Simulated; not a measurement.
# Tb2Se3: one candidate of a structure search, part 3 of 3

The task: take a trial cell of Tb2Se3 to zero force and stress.

DFT PBE, scalar-relativistic, plane waves, PAW; 4f electrons in the core of a trivalent norm-conserving potential.

### 4 Relaxation on the finer mesh

The end of the coarse run is made exact in the group found at a tolerance of 0.06 Å and reduced to its primitive cell.

File input.yaml:

```yaml
crystal:
  lattice:
    - [5.4050664279, 0.0, 0.0]
    - [-2.7025332139, 4.6809248357, 0.0]
    - [0.0, 0.0, 7.7525190886]
  atoms:
    - { symbol: Tb, position: [0.6666666667, 0.3333333333, 0.5] }
    - { symbol: Tb, position: [0.0, 0.0, 0.5] }
    - { symbol: Se, position: [0.6666666667, 0.3333333333, 0.8284877086] }
    - { symbol: Se, position: [0.6666666667, 0.3333333333, 0.1715122914] }
    - { symbol: Se, position: [0.3333333333, 0.6666666667, 0.0] }
basis:
  ecutwfc: 690
kpoints:
  mp_grid: { grid: [12, 12, 6] }
hamiltonian:
  xc: pbe
  pseudopotentials:
    kind: paw
    paw: { Tb: "pseudopotentials/pbe/nc/lanthanide_3plus/Tb.nc.paw" }
scf:
  occupations: { method: gaussian, width: 0.1 }
output:
  forces: true
  stress: true
  eigenvalues: true
relax:
  adjacent_minimum: "off"
  f_tol: 0.01
  max_steps: 80
  cell: { stress_tol: 0.05 }
```

The run is started by

```bash
dft run input.yaml --threads 1 --pin off --max-ram 2560MiB --backend cpu --events-out ev --progress --plain --runs-dir out
```

Output:

```text
Warning: RAYON_NUM_THREADS=1 ignored (pool sized by the plan → 1); use --threads N
Tb: read from a norm-conserving record beside PAW files; such a site has no one-centre terms, and under a hybrid no exact exchange with its core (scaled_semilocal), whatever hamiltonian.pseudopotentials.frozen_core_exchange says
Engine: dft, x86_64-unknown-linux-gnu
Pseudopotentials: kind: paw
Pseudopotential: Tb, nc, valence charge 11, recommended cutoff 680.284656 eV (normal), <dir>
Pseudopotential: Se, paw, valence charge 16, recommended cutoff 420 eV (normal), Se.paw
Functional definition: PBE
  parameter kappa = 0.804
  parameter beta = 0.06672455060314922
  exchange = pbe_x(kappa = kappa, mu = beta*pi^2/3)
  correlation = pbe_c(beta = beta)
Crystal: 5 atoms, lattice volume = 196.144 Å³
Basis set: ecut = 690 eV, 8115 PW (Γ), exchange–correlation on 96×96×144 points (8 copies of the dense FFT grid, shifted against one another)
Bands: 42, of which v1, the nominal top of the filled ones, is band 35 counted from 1 (34 counted from 0)
Symmetry: 12 space group operations
Space group: P-6m2 (ITA 187), of the structure as read, at distance tolerance 5.8e-5 Å
k-points: 76 of 864 (time reversal used)
Non-local potential: Tb, projectors of the file, l = 0: 2, l = 1: 2, l = 2: 2, l = 3: 1
Non-local potential: Se, projectors of the file, l = 0: 2, l = 1: 2, l = 2: 3, l = 3: 1
PAW form: soft (Blöchl's): semilocal exchange-correlation on the pseudo side does not see the compensation charge
PAW one-centre angular grid: Se, 590 points (default); XC on 64 Gauss nodes
Initial density: superposition of atomic densities (chi_scale 0.1, normalization cell)
Initial wavefunctions: pseudopotential atomic-orbital guess
Functional: x = pbe(κ = 0.804, μ = 0.2195149727645171), c = pbe(β = 0.06672455060314922)
SCF iter   1: F=—  HF=-18725.247542 eV  |F-HF|=—  |Δ(HF+E_count)|=         —  Δρ=2.40e-2  dr2=3.95e0  ethr=3.10e-3  ⟨swp⟩=6.0  Hψ=12051  notcnv=0
preconditioner: auto → LDOS  [metal: Δε(μ)=0.002 eV  Ē_g=5.946 eV  σ=0.100 eV  W_gap=0.01  n_scr=34 (ndim 8)  ℏωp=13.0 eV  f_vac=0.078  D(μ)=8.75/eV (n_scr^D=96)  β→1.0]
SCF iter   2: F=—  HF=-18724.426174 eV  |F-HF|=—  |Δ(HF+E_count)|=   8.21e-1  Δρ=1.31e-2  dr2=5.10e-1  ethr=3.10e-3  ⟨swp⟩=3.0  Hψ=5722  notcnv=0  defer=110
SCF iter   3: F=—  HF=-18724.397336 eV  |F-HF|=—  |Δ(HF+E_count)|=   2.88e-2  Δρ=6.41e-3  dr2=1.99e-1  ethr=7.29e-4  ⟨swp⟩=3.4  Hψ=7448  notcnv=0  defer=110
SCF iter   4: F=—  HF=-18724.354786 eV  |F-HF|=—  |Δ(HF+E_count)|=   4.26e-2  Δρ=2.56e-3  dr2=3.77e-2  ethr=2.85e-4  ⟨swp⟩=3.2  Hψ=4921  notcnv=0  defer=109
SCF iter   5: F=—  HF=-18724.349699 eV  |F-HF|=—  |Δ(HF+E_count)|=   5.09e-3  Δρ=9.17e-4  dr2=5.18e-3  ethr=5.38e-5  ⟨swp⟩=2.5  Hψ=4317  notcnv=0  defer=91
SCF iter   6: F=—  HF=-18724.349069 eV  |F-HF|=—  |Δ(HF+E_count)|=   6.30e-4  Δρ=3.57e-4  dr2=5.17e-4  ethr=7.40e-6  ⟨swp⟩=3.3  Hψ=5394  notcnv=0  defer=84
SCF iter   7: F=—  HF=-18724.348941 eV  |F-HF|=—  |Δ(HF+E_count)|=   1.29e-4  Δρ=1.26e-4  dr2=8.07e-5  ethr=7.39e-7  ⟨swp⟩=2.5  Hψ=5827  notcnv=0  defer=84
SCF iter   8: F=—  HF=-18724.349005 eV  |F-HF|=—  |Δ(HF+E_count)|=   6.41e-5  Δρ=3.77e-5  dr2=7.68e-6  ethr=1.15e-7  ⟨swp⟩=2.3  Hψ=4067  notcnv=0  defer=84
SCF iter   9: F=—  HF=-18724.349004 eV  |F-HF|=—  |Δ(HF+E_count)|=   4.73e-7  Δρ=1.32e-5  dr2=7.41e-7  ethr=1.10e-8  ⟨swp⟩=2.3  Hψ=4049  notcnv=0  defer=84
SCF iter  10: F=-18724.349004 eV  HF=-18724.349004 eV  |F-HF|=2.00e-8  |Δ(HF+E_count)|=   3.41e-8  Δρ=3.54e-6  dr2=3.25e-8  ethr=1.43e-10  ⟨swp⟩=12.1  Hψ=15569  notcnv=0
SCF 1 converged in 10 iterations: F = -18724.349004 eV  dr2 = 3.25e-8
relax step   1: F+E_penalty+E_count = -18724.34900432 eV  Δ(F+E_penalty+E_count) = +0.000e0 eV  max|allowed force component| = 1.727e-1 eV/Å  Δτ_max = 0.0000 Å  P = +0.251 GPa  Ω = 196.144 Å³  (10 SCF iters, dr2 threshold 1.00e-7 eV, accepted)
Crystal: 5 atoms, lattice volume = 197.546 Å³
Basis set: ecut = 690 eV, 8187 PW (Γ), exchange–correlation on 96×96×144 points (8 copies of the dense FFT grid, shifted against one another)
Initial density: handed on by an earlier stage of this run
Initial wavefunctions: those handed on with the density
iter 1 solved again at ethr=1.07e-5 eV; its pass at ethr=3.10e-3 eV (dr2=7.52e-3 eV) is discarded
SCF iter   1: F=—  HF=-18724.352433 eV  |F-HF|=—  |Δ(HF+E_count)|=         —  Δρ=1.10e-3  dr2=8.47e-3  ethr=1.07e-5  ⟨swp⟩=3.1  Hψ=14888  notcnv=0
preconditioner: auto → LDOS  [metal: Δε(μ)=0.007 eV  Ē_g=5.496 eV  σ=0.100 eV  W_gap=0.04  n_scr=34 (ndim 8)  ℏωp=12.9 eV  f_vac=0.126  D(μ)=7.50/eV (n_scr^D=54)  β→1.0]
SCF iter   2: F=—  HF=-18724.351160 eV  |F-HF|=—  |Δ(HF+E_count)|=   1.27e-3  Δρ=7.75e-4  dr2=3.37e-3  ethr=1.07e-5  ⟨swp⟩=2.8  Hψ=4304  notcnv=0
SCF iter   3: F=—  HF=-18724.350778 eV  |F-HF|=—  |Δ(HF+E_count)|=   3.82e-4  Δρ=3.18e-4  dr2=9.39e-4  ethr=4.82e-6  ⟨swp⟩=2.8  Hψ=4209  notcnv=0
SCF iter   4: F=—  HF=-18724.350676 eV  |F-HF|=—  |Δ(HF+E_count)|=   1.02e-4  Δρ=1.38e-4  dr2=1.69e-4  ethr=1.34e-6  ⟨swp⟩=2.9  Hψ=4079  notcnv=0
SCF iter   5: F=—  HF=-18724.350728 eV  |F-HF|=—  |Δ(HF+E_count)|=   5.19e-5  Δρ=5.45e-5  dr2=2.50e-5  ethr=2.41e-7  ⟨swp⟩=2.0  Hψ=3991  notcnv=0
SCF iter   6: F=—  HF=-18724.350724 eV  |F-HF|=—  |Δ(HF+E_count)|=   3.39e-6  Δρ=1.76e-5  dr2=1.72e-6  ethr=3.57e-8  ⟨swp⟩=3.1  Hψ=5009  notcnv=0
SCF iter   7: F=-18724.350724 eV  HF=-18724.350724 eV  |F-HF|=1.24e-7  |Δ(HF+E_count)|=   2.25e-7  Δρ=6.48e-6  dr2=1.77e-7  ethr=7.14e-10  ⟨swp⟩=8.2  Hψ=13703  notcnv=0
SCF 2 converged in 7 iterations: F = -18724.350724 eV  dr2 = 1.77e-7
relax step   2: F+E_penalty+E_count = -18724.35072386 eV  Δ(F+E_penalty+E_count) = -1.720e-3 eV  max|allowed force component| = 1.131e-1 eV/Å  Δτ_max = 0.0133 Å  P = -0.159 GPa  Ω = 197.546 Å³  energy of the carried Pulay correction = -2.373e-5 eV  (7 SCF iters, dr2 threshold 5.00e-7 eV, accepted)
Crystal: 5 atoms, lattice volume = 196.991 Å³
Basis set: ecut = 690 eV, 8163 PW (Γ), exchange–correlation on 96×96×144 points (8 copies of the dense FFT grid, shifted against one another)
iter 1 solved again at ethr=1.72e-6 eV; its pass at ethr=3.10e-3 eV (dr2=1.21e-3 eV) is discarded
SCF iter   1: F=—  HF=-18724.352206 eV  |F-HF|=—  |Δ(HF+E_count)|=         —  Δρ=4.30e-4  dr2=1.35e-3  ethr=1.72e-6  ⟨swp⟩=3.0  Hψ=14290  notcnv=0
preconditioner: auto → LDOS  [metal: Δε(μ)=0.005 eV  Ē_g=5.515 eV  σ=0.100 eV  W_gap=0.03  n_scr=34 (ndim 8)  ℏωp=13.0 eV  f_vac=0.122  D(μ)=7.34/eV (n_scr^D=54)  β→1.0]
SCF iter   2: F=—  HF=-18724.352018 eV  |F-HF|=—  |Δ(HF+E_count)|=   1.88e-4  Δρ=3.13e-4  dr2=5.57e-4  ethr=1.72e-6  ⟨swp⟩=2.8  Hψ=4263  notcnv=0
SCF iter   3: F=—  HF=-18724.351950 eV  |F-HF|=—  |Δ(HF+E_count)|=   6.81e-5  Δρ=1.27e-4  dr2=1.51e-4  ethr=7.96e-7  ⟨swp⟩=2.8  Hψ=4198  notcnv=0
SCF iter   4: F=—  HF=-18724.352007 eV  |F-HF|=—  |Δ(HF+E_count)|=   5.72e-5  Δρ=5.24e-5  dr2=2.48e-5  ethr=2.15e-7  ⟨swp⟩=3.0  Hψ=4099  notcnv=0
SCF iter   5: F=—  HF=-18724.352003 eV  |F-HF|=—  |Δ(HF+E_count)|=   3.43e-6  Δρ=2.09e-5  dr2=3.64e-6  ethr=3.55e-8  ⟨swp⟩=2.1  Hψ=4020  notcnv=0
SCF iter   6: F=-18724.352003 eV  HF=-18724.352003 eV  |F-HF|=2.11e-7  |Δ(HF+E_count)|=   5.05e-7  Δρ=6.80e-6  dr2=2.49e-7  ethr=7.14e-10  ⟨swp⟩=5.9  Hψ=15053  notcnv=0
SCF 3 converged in 6 iterations: F = -18724.352003 eV  dr2 = 2.49e-7
relax step   3: F+E_penalty+E_count = -18724.35200274 eV  Δ(F+E_penalty+E_count) = -1.279e-3 eV  max|allowed force component| = 3.500e-3 eV/Å  Δτ_max = 0.0054 Å  P = -0.008 GPa  Ω = 196.991 Å³  energy of the carried Pulay correction = -1.436e-5 eV  (6 SCF iters, dr2 threshold 5.00e-7 eV, accepted)
Initial wavefunctions: pseudopotential atomic-orbital guess (no wavefunctions were taken with the density)
iter 1 solved again at ethr=3.62e-8 eV; its pass at ethr=3.10e-3 eV (dr2=2.54e-5 eV) is discarded
SCF iter   1: F=—  HF=-18724.351875 eV  |F-HF|=—  |Δ(HF+E_count)|=         —  Δρ=2.14e-5  dr2=2.50e-7  ethr=3.62e-8  ⟨swp⟩=5.6  Hψ=22242  notcnv=0
preconditioner: auto → LDOS  [metal: Δε(μ)=0.009 eV  Ē_g=5.509 eV  σ=0.100 eV  W_gap=0.05  n_scr=34 (ndim 8)  ℏωp=13.0 eV  f_vac=0.123  D(μ)=7.37/eV (n_scr^D=54)  β→1.0]
SCF iter   2: F=—  HF=-18724.352020 eV  |F-HF|=—  |Δ(HF+E_count)|=   1.45e-4  Δρ=3.63e-6  dr2=6.74e-8  ethr=3.58e-10  ⟨swp⟩=3.1  Hψ=6225  notcnv=0
SCF iter   3: F=—  HF=-18724.352020 eV  |F-HF|=—  |Δ(HF+E_count)|=   9.95e-9  Δρ=2.35e-6  dr2=3.10e-8  ethr=9.63e-11  ⟨swp⟩=3.0  Hψ=6165  notcnv=0
SCF iter   4: F=—  HF=-18724.352019 eV  |F-HF|=—  |Δ(HF+E_count)|=   5.66e-7  Δρ=1.90e-6  dr2=3.25e-9  ethr=4.43e-11  ⟨swp⟩=3.0  Hψ=6023  notcnv=0
SCF iter   5: F=—  HF=-18724.352020 eV  |F-HF|=—  |Δ(HF+E_count)|=   5.21e-7  Δρ=5.63e-7  dr2=4.43e-10  ethr=4.64e-12  ⟨swp⟩=2.9  Hψ=4231  notcnv=0
SCF iter   6: F=—  HF=-18724.352020 eV  |F-HF|=—  |Δ(HF+E_count)|=   3.84e-8  Δρ=1.29e-7  dr2=8.21e-11  ethr=1.00e-12  ⟨swp⟩=3.0  Hψ=4113  notcnv=0
SCF iter   7: F=-18724.352020 eV  HF=-18724.352020 eV  |F-HF|=2.18e-10  |Δ(HF+E_count)|=  8.26e-10  Δρ=4.47e-8  dr2=3.12e-12  ethr=1.00e-12  ⟨swp⟩=6.4  Hψ=11149  notcnv=0
SCF 4 converged in 7 iterations: F = -18724.352020 eV  dr2 = 3.12e-12
relax step   4: F+E_penalty+E_count = -18724.35201983 eV  Δ(F+E_penalty+E_count) = -1.709e-5 eV  max|allowed force component| = 3.364e-3 eV/Å  Δτ_max = 0.0000 Å  P = -0.007 GPa  Ω = 196.991 Å³  stress off target by 1.13e-2 GPa  SCF on the basis re-selected at this cell (its energy is not comparable with the rows above)  (7 SCF iters)
basis re-selected at this cell: Δ(F+E_penalty+E_count) = -1.709e-5 eV, ΔP = +0.001 GPa vs the last step (what re-selecting the basis moved, of the pressure what is left beyond the Pulay correction that the steps carried, after the strain that the cell walked since its last selection, with what the two solves' SCF thresholds leave and, on support functions, any second-order correction that the steps lacked; it is no measure of the basis error at this ecutwfc). This SCF's stress stands 1.13e-2 GPa from its target on what of the cell is left free (relax.cell.stress_tol is 5.00e-2 GPa) and its largest allowed force component is 3.36e-3 eV/Å (relax.f_tol is 1.00e-2 eV/Å): within both
SCF converged after 7 iterations
Free energy (F): -18724.352020 eV
Harris-Foulkes:  -18724.352020 eV  (|F-HF|=2.18e-10)
Internal energy: -18724.315149 eV  (E = F + TS)
E sigma→0 (E₀):  -18724.333584 eV
Entropy (-TS):   -0.036871 eV (-7.374 meV/atom)
Fermi energy:    4.886154 eV
--- Per-component energies (eV) ---
  E_band       = -1644.319268
  E_kinetic    = 911.047055
  E_local      = -10700.606442  (includes V_loc(G=0)·N_el)
  E_nonlocal   = -1721.040172
  E_hartree    = 4947.015235
  E_xc         = -893.200094
  E_vxc        = -680.926103  (∫ρ·V_xc dr)
  E_paw        = -5735.590444  (= ΣΔE_a)
  E_vpaw       = 653.176116  (= ΣTr[D̂ρ^β])
  E_aug_tail   = -0.000184  (compensation charges beyond the density's cutoff)
  E_ewald      = -5531.940101
  E_smearing   = -0.036871  (= −TS)
  E_closure    = 0.000000  (closes the sum)
  Σ components = -18724.352020   (vs F -18724.352020, Δ=0.00e0)
--- Forces (eV/Å), atoms counted from 1 ---
  atom   1  Tb     0.00000000     0.00000000     0.00000000
  atom   2  Tb    -0.00000000     0.00000000    -0.00000000
  atom   3  Se     0.00000000     0.00000000    -0.00336357
  atom   4  Se     0.00000000    -0.00000000     0.00336357
  atom   5  Se    -0.00000000    -0.00000000     0.00000000
  max |Σ_I F_I| component: 8.79e-17 eV/Å
--- Stress (GPa, compression-positive) ---
       -0.005271      -0.000000      -0.000000
       -0.000000      -0.005271      -0.000000
       -0.000000      -0.000000      -0.011282
  P = ⅓ Tr σ = -0.0073 GPa (-0.073 kbar)
--- Band table (eV; the first three rows and the last of 76) ---
  k-point 0: bands = ["-42.7626", "-42.7356", "-42.7253", "-42.7253", "-42.7185", "-42.7185", "-42.6704", "-42.6704", "-42.6698", "-42.6698", "-42.3002", "-42.1163", "-42.1130", "-42.1130", "-42.1055", "-42.1055", "-40.4626", "-19.0803", "-18.9954", "-18.9954", "-17.4262", "-17.2821", "-17.2821", "-8.4326", "-6.4338", "-6.2169", "0.2423", "2.3039", "2.3039", "2.8197", "3.2348", "3.2348", "4.0339", "4.7214", "4.7214", "5.9699", "6.0905", "6.0905", "6.4141", "6.4979", "6.4979", "6.8004"]
  k-point 1: bands = ["-42.7621", "-42.7361", "-42.7253", "-42.7253", "-42.7185", "-42.7185", "-42.6704", "-42.6704", "-42.6698", "-42.6698", "-42.3002", "-42.1163", "-42.1130", "-42.1130", "-42.1055", "-42.1055", "-40.4626", "-19.0803", "-18.9954", "-18.9954", "-17.4265", "-17.2821", "-17.2821", "-8.3748", "-6.5777", "-6.1861", "0.5035", "2.2343", "2.2343", "2.7612", "3.3748", "3.3748", "4.0929", "4.6710", "4.6710", "5.5209", "6.0961", "6.0961", "6.4698", "6.5177", "6.5177", "6.7915"]
  k-point 2: bands = ["-42.7610", "-42.7372", "-42.7253", "-42.7253", "-42.7185", "-42.7185", "-42.6704", "-42.6704", "-42.6698", "-42.6698", "-42.3002", "-42.1163", "-42.1130", "-42.1130", "-42.1055", "-42.1055", "-40.4626", "-19.0803", "-18.9954", "-18.9954", "-17.4271", "-17.2821", "-17.2821", "-8.2364", "-6.8451", "-6.1617", "1.1655", "2.1267", "2.1267", "2.6184", "3.6607", "3.6607", "4.0587", "4.5313", "4.5313", "4.7589", "6.1385", "6.1385", "6.5222", "6.5222", "6.6206", "6.7764"]
  k-point 75: bands = ["-42.7604", "-42.7378", "-42.7253", "-42.7253", "-42.7185", "-42.7185", "-42.6704", "-42.6704", "-42.6698", "-42.6698", "-42.2976", "-42.1163", "-42.1130", "-42.1130", "-42.1055", "-42.1055", "-40.4664", "-19.0739", "-19.0408", "-18.9077", "-17.4355", "-17.3836", "-17.2227", "-7.9283", "-6.9534", "-6.4898", "1.4910", "1.6083", "2.3791", "2.6615", "3.1562", "3.8741", "4.2880", "4.4156", "5.0815", "5.1175", "5.2223", "5.3864", "5.9823", "6.6226", "6.9523", "7.6289"]
--- Relaxed structure (3 steps of the walk, 3 accepted, 1 SCFs on fresh bases) ---
  F+E_penalty+E_count = -18724.35201983 eV   max|allowed force component| = 3.364e-3 eV/Å   (the final SCF, on the basis selected at the relaxed cell)
  cell:  # Å, volume = 196.9913 Å³
    - [5.405805095012794, -2.887144064887859e-11, -4.1812056164526963e-19]
    - [-2.7029025474813935, 4.681564540202866, 2.0906028082070012e-19]
    - [-5.997128210599662e-19, -1.2848767928421132e-33, 7.783870011190729]
  atoms:
    - { symbol: Tb, position: [0.6666666666666666, 0.3333333333333333, 0.5] }
    - { symbol: Tb, position: [-2.886579863967246e-17, -1.4802973661453345e-17, 0.5] }
    - { symbol: Se, position: [0.6666666666666666, 0.3333333333333333, 0.8294970969070403] }
    - { symbol: Se, position: [0.6666666666666666, 0.3333333333333333, 0.17050290309295962] }
    - { symbol: Se, position: [0.3333333333333333, 0.6666666666666667, 2.2376255461630585e-20] }
```

Wall time 16 min (1 thread of Intel Xeon at 2.50GHz (Skylake/Cascade Lake), shared host); peak memory 1.2 GiB.

The steps of the relaxation:

```
step  E - E(step 1) (eV/cell)  largest force component (eV/Å)  pressure (GPa)  volume (Å³)
   1                   0.0000                          0.1727            0.25       196.14
   2                  -0.0017                          0.1131           -0.16       197.55
   3                  -0.0030                          0.0035           -0.01       196.99
   4                  -0.0030                          0.0034           -0.01       196.99
```

Step 1 is the start. Step 4 repeats the geometry before it on a plane-wave basis chosen anew for that cell, so its energy need not be comparable with the rows above.

|  | before | after | change |
| --- | --- | --- | --- |
| a (Å) | 5.405 | 5.406 | 0.0 % |
| b (Å) | 5.405 | 5.406 | 0.0 % |
| c (Å) | 7.753 | 7.784 | +0.4 % |
| volume (Å³/atom) | 39.23 | 39.40 | +0.4 % |
| shortest distance (Å) | 2.547 | 2.565 | +0.7 % |
| space group (0.01 Å) | P-6m2 | P-6m2 | same |

The run keeps the 12 symmetry operations of the start, so it could not have lowered the symmetry.

### 5 Changed: n_extra_bands 2

File input.yaml:

```yaml
crystal:
  lattice:
    - [5.405805095, 0.0, 0.0]
    - [-2.7029025475, 4.6815645402, 0.0]
    - [0.0, 0.0, 7.7838700112]
  atoms:
    - { symbol: Tb, position: [0.6666666667, 0.3333333333, 0.5] }
    - { symbol: Tb, position: [0.0, 0.0, 0.5] }
    - { symbol: Se, position: [0.6666666667, 0.3333333333, 0.8294970969] }
    - { symbol: Se, position: [0.6666666667, 0.3333333333, 0.1705029031] }
    - { symbol: Se, position: [0.3333333333, 0.6666666667, 0.0] }
basis:
  ecutwfc: 690
kpoints:
  mp_grid: { grid: [12, 12, 6] }
hamiltonian:
  xc: pbe
  pseudopotentials:
    kind: paw
    paw: { Tb: "pseudopotentials/pbe/nc/lanthanide_3plus/Tb.nc.paw" }
scf:
  occupations: { method: gaussian, width: 0.1 }
  n_extra_bands: 2
output:
  forces: true
  eigenvalues: true
  stress: true
```

The run is started by

```bash
dft run input.yaml --threads 1 --pin off --max-ram 2560MiB --backend cpu --events-out ev --progress --plain --runs-dir out
```

Output, shortened:

```text
Warning: RAYON_NUM_THREADS=1 ignored (pool sized by the plan → 1); use --threads N
Tb: read from a norm-conserving record beside PAW files; such a site has no one-centre terms, and under a hybrid no exact exchange with its core (scaled_semilocal), whatever hamiltonian.pseudopotentials.frozen_core_exchange says
scf.n_extra_bands = 2 over 35 filled bands (N_el = 70.0): the run solves 37 bands
[...]
[... 1 set-up line as earlier in the session ...]
[...]
  atom   2  Tb     0.00000000    -0.00000000     0.00000000
  atom   3  Se     0.00000000     0.00000000    -0.00338863
  atom   4  Se    -0.00000000     0.00000000     0.00338863
  atom   5  Se     0.00000000    -0.00000000     0.00000000
[...]
--- Stress (GPa, compression-positive) ---
       -0.005289       0.000000       0.000000
       -0.000000      -0.005289       0.000000
        0.000000       0.000000      -0.011299
  P = ⅓ Tr σ = -0.0073 GPa (-0.073 kbar)
--- Band table (eV; the first three rows and the last of 76) ---
[...]
```

Run time: 4.1 min. Hardware: 1 thread of Intel Xeon at 2.50GHz (Skylake/Cascade Lake), shared host; peak memory 1.1 GiB.

| run | ending | energy change | pressure (GPa) | gap (eV) | force (eV/Å) | cycles | time |
| --- | --- | --- | --- | --- | --- | --- | --- |
| step 4 | converged | 0 | 0.0 | 0.00 | 0.00 | - | 16 min |
| variant | converged | 0.0 meV/atom | 0.0 | 0.00 | 0.00 | 10 | 4.1 min |

Same state: the changed band count leaves the energy within 0.5 meV/atom.

### 6 Results

This closing draws on all 3 parts. Changes of volume or cell count from the first structure of part 1.

| quantity | value |
| --- | --- |
| symmetry at the end (tolerance 0.05 Å) | space group P-6m2 (No. 187) |
| conventional cell | a = 5.406 Å, b = 5.406 Å, c = 7.784 Å, α = 90.00°, β = 90.00°, γ = 120.00° |
| volume | 39.40 Å³/atom |
| energy over the elements | +0.76 eV/atom |
| gap on the mesh | none (metal) |

**Reading.** The space group P-6m2 (No. 187) is kept, and the volume per atom grows by 34.0 % from the first guess. With a positive formation energy it can't be a ground state. No finished test with a distortion of lower symmetry is shown, so the end may be a saddle point. Spin-orbit coupling is left out for Tb. The lanthanide's 4f electrons sit in the core of its potential, so it is trivalent by construction and shows no f bands or moments.

